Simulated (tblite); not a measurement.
# CH5NSSi (SMILES S[SiH]1CN1): IPEA1-xTB

What is the vertical ionisation energy of CH5NSSi at IPEA1-xTB? The job is set up through a Python script.

Program for the calculation: tblite 0.8.0.

35 further runs of the same task are left out: 35 set aside as unsound or not needed.

## Step 1: The molecule

CH5NSSi has 9 atoms, charge 0, and is taken as a singlet. As SMILES, `S[SiH]1CN1`. The coordinates come from a GFN2-xTB relaxation. This is one conformer, not always the lowest.

Bond lengths: S1–Si2 2.135 Å, Si2–C3 1.864 Å, Si2–N4 1.722 Å, C3–N4 1.491 Å, S1–H5 1.323 Å, Si2–H6 1.443 Å, C3–H7 1.083 Å, C3–H8 1.082 Å, N4–H9 1.007 Å. Some angles: S1–Si2–C3 122.6°, S1–Si2–N4 111.6°, C3–Si2–N4 48.9°, Si2–C3–N4 60.5°, Si2–N4–C3 70.5°, S1–Si2–H6 110.5°, C3–Si2–H6 122.7°, N4–Si2–H6 127.9°, Si2–S1–H5 95.4°, Si2–C3–H7 124.3°.

## Step 2: Energy and gradient at IPEA1-xTB

Input file xtb_job.py:

```python
# IPEA1-xTB energy and gradient
import json
import numpy as np
from tblite.interface import Calculator

symbols = ["S", "Si", "C", "N", "H", "H", "H", "H", "H"]
numbers = np.array([16, 14, 6, 7, 1, 1, 1, 1, 1])
positions = np.array([  # bohr
    [-1.142415, 2.044495, -4.068826],
    [0.817684, 1.324736, -0.615673],
    [0.872883, -1.851176, 0.908240],
    [-1.137558, -0.008428, 1.617776],
    [-3.183962, 0.737182, -3.457386],
    [2.781337, 3.176365, -0.229715],
    [0.112798, -3.550285, 0.057712],
    [2.288685, -2.255502, 2.327519],
    [-1.409433, 0.382613, 3.460353],
])

calculator = Calculator("IPEA1-xTB", numbers, positions, charge=0, uhf=0)
calculator.set("verbosity", 0)
calculator.set("accuracy", 0.1)
calculator.add("spin-polarization", 1.0)
res = calculator.singlepoint()

print(f"E(total): {res.get('energy') * 27.211386:.8f} eV")
eps = np.atleast_2d(res.get("orbital-energies")) * 27.211386
occ = np.atleast_2d(res.get("orbital-occupations"))
filled = occ.sum(axis=0) if eps.shape[0] == 1 else occ[0]
homo = np.nonzero(filled > 0.5)[0].max()
print(f"HOMO {eps[0, homo]:.4f} eV")
if homo + 1 < eps.shape[1]:
    print(f"LUMO {eps[0, homo + 1]:.4f} eV, gap {eps[0, homo + 1] - eps[0, homo]:.4f} eV")
mu = res.get("dipole") * 2.541746
print(f"|mu|: {np.linalg.norm(mu):.4f} D, components " + " ".join(f"{c:.4f}" for c in mu))
q = res.get("charges")
g = res.get("gradient")
print("atom     charge      dE/dx        dE/dy        dE/dz   (Eh/bohr)")
for i, s in enumerate(symbols):
    print(f"{s:<2}{i + 1:<3} {q[i]:9.4f} {g[i, 0]:12.7f} {g[i, 1]:12.7f} {g[i, 2]:12.7f}")
print(f"gradient norm {np.linalg.norm(g):.6f} Eh/bohr")
out = {k: np.asarray(res.get(k)).tolist() for k in ("energy", "gradient", "charges", "dipole", "orbital-energies", "orbital-occupations")}
out.update(symbols=symbols, positions=(positions * 0.529177210903).tolist())
json.dump(out, open("results.json", "w"))
```

The run is started by

```sh
$ python xtb_job.py
```

What it wrote:

```text
E(total): -400.67556818 eV
HOMO -10.5579 eV
LUMO -6.1785 eV, gap 4.3793 eV
|mu|: 1.9566 D, components 0.5004 -0.2620 1.8733
atom     charge      dE/dx        dE/dy        dE/dz   (Eh/bohr)
S 1     -0.1961   -0.0070895    0.0064263   -0.0237544
Si2      0.2040    0.0103337   -0.0047702    0.0314685
C 3     -0.0325   -0.0212764    0.0006172    0.0195336
N 4     -0.3143   -0.0011564   -0.0316097   -0.0043185
H 5      0.1364   -0.0067265   -0.0039576    0.0021488
H 6     -0.0205    0.0129473    0.0097449   -0.0004263
H 7      0.0258    0.0017440    0.0056700   -0.0045088
H 8      0.0301    0.0027837    0.0067918   -0.0100942
H 9      0.1671    0.0084401    0.0110873   -0.0100487
gradient norm 0.066814 Eh/bohr
```

Wall time 0.38 s (1 thread of Intel Xeon at 2.50GHz (Skylake/Cascade Lake), shared host).

## Step 3: The doublet cation, same level

Input file xtb_job.py:

```python
import json
import numpy as np
from tblite.interface import Calculator
from tblite.interface import symbols_to_numbers

geometry = """
S     -0.604540     1.081900    -2.153130
Si     0.432700     0.701020    -0.325800
C      0.461910    -0.979600     0.480620
N     -0.601970    -0.004460     0.856090
H     -1.684880     0.390100    -1.829570
H      1.471820     1.680860    -0.121560
H      0.059690    -1.878730     0.030540
H      1.211120    -1.193560     1.231670
H     -0.745840     0.202470     1.831140
"""
lines = [l.split() for l in geometry.strip().splitlines()]
symbols = [l[0] for l in lines]
numbers = np.array(symbols_to_numbers(symbols))
positions = np.array([l[1:4] for l in lines], float) / 0.52917721

calculator = Calculator("IPEA1-xTB", numbers, positions, charge=1, uhf=1)
calculator.set("verbosity", 0)
calculator.set("accuracy", 0.1)
calculator.add("spin-polarization", 1.0)
wfn = calculator.singlepoint()

print(f"Total energy: {wfn.get('energy') * 627.5095:.8f} kcal/mol")
eps = np.atleast_2d(wfn.get("orbital-energies")) * 27.211386
occ = np.atleast_2d(wfn.get("orbital-occupations"))
filled = occ.sum(axis=0) if eps.shape[0] == 1 else occ[0]
homo = np.nonzero(filled > 0.5)[0].max()
print(f"HOMO {eps[0, homo]:.4f} eV")
if homo + 1 < eps.shape[1]:
    print(f"LUMO {eps[0, homo + 1]:.4f} eV, gap {eps[0, homo + 1] - eps[0, homo]:.4f} eV")
mu = wfn.get("dipole") * 2.541746
print(f"dipole: {np.linalg.norm(mu):.4f} D, components " + " ".join(f"{c:.4f}" for c in mu))
q = wfn.get("charges")
g = wfn.get("gradient")
print("atom     charge      dE/dx        dE/dy        dE/dz   (Eh/bohr)")
for i, s in enumerate(symbols):
    print(f"{s:<2}{i + 1:<3} {q[i]:9.4f} {g[i, 0]:12.7f} {g[i, 1]:12.7f} {g[i, 2]:12.7f}")
print(f"gradient norm {np.linalg.norm(g):.6f} Eh/bohr")
out = {k: np.asarray(wfn.get(k)).tolist() for k in ("energy", "gradient", "charges", "dipole", "orbital-energies", "orbital-occupations")}
out.update(symbols=symbols, positions=(positions * 0.529177210903).tolist())
json.dump(out, open("results.json", "w"))
```

The run is started by

```sh
$ python xtb_job.py
```

What it wrote:

```text
Total energy: -8939.95952760 kcal/mol
HOMO -15.7925 eV
LUMO -11.0148 eV, gap 4.7777 eV
dipole: 2.0457 D, components 1.1425 -0.3860 1.6524
atom     charge      dE/dx        dE/dy        dE/dz   (Eh/bohr)
S 1     -0.0284   -0.0155652    0.0119246   -0.0320608
Si2      0.4456    0.0166573   -0.0471762    0.0611846
C 3      0.0508    0.0212794    0.0100050   -0.0327273
N 4     -0.2060   -0.0219640    0.0138634    0.0100231
H 5      0.1904   -0.0031586   -0.0037490    0.0029429
H 6      0.0562    0.0082527    0.0105896   -0.0008828
H 7      0.1339   -0.0037129   -0.0027693    0.0121186
H 8      0.1142    0.0009832    0.0035936   -0.0072693
H 9      0.2433   -0.0027718    0.0037184   -0.0133290
gradient norm 0.103470 Eh/bohr
```

Run time: 0.34 s. Hardware: 1 thread of Intel Xeon at 2.50GHz (Skylake/Cascade Lake), shared host.

## Step 4: Outcome

At IPEA1-xTB:

| quantity | value |
| --- | --- |
| singlet CH5NSSi: total energy | -14.72456 Eh |
| singlet CH5NSSi: dipole moment | 1.96 D |
| singlet CH5NSSi: HOMO energy | -10.56 eV |
| singlet CH5NSSi: LUMO energy | -6.18 eV |
| singlet CH5NSSi: HOMO–LUMO gap | 4.38 eV |
| singlet CH5NSSi: largest force on an atom | 1.721 eV/Å |
| doublet cation: total energy | -14.24673 Eh |
| doublet cation: HOMO energy (as the program lists it) | -15.79 eV |
| doublet cation: LUMO energy (as the program lists it) | -11.01 eV |
| doublet cation: largest force on an atom | 4.064 eV/Å |
| vertical ionisation energy (to the doublet cation) | 13.002 eV |

What this shows: The vertical ionisation energy comes to 13.00 eV (1255 kJ/mol). The largest force (singlet CH5NSSi) is 1.72 eV/Å: the shape isn't a stationary point for this species at this level. xTB total energies overstate such differences by several eV unless an empirical shift is taken off; none is applied here. Mulliken charges (singlet CH5NSSi) run from -0.31 on N4 to +0.20 on Si2. Mulliken charges (doublet cation) run from -0.21 on N4 to +0.45 on Si2.
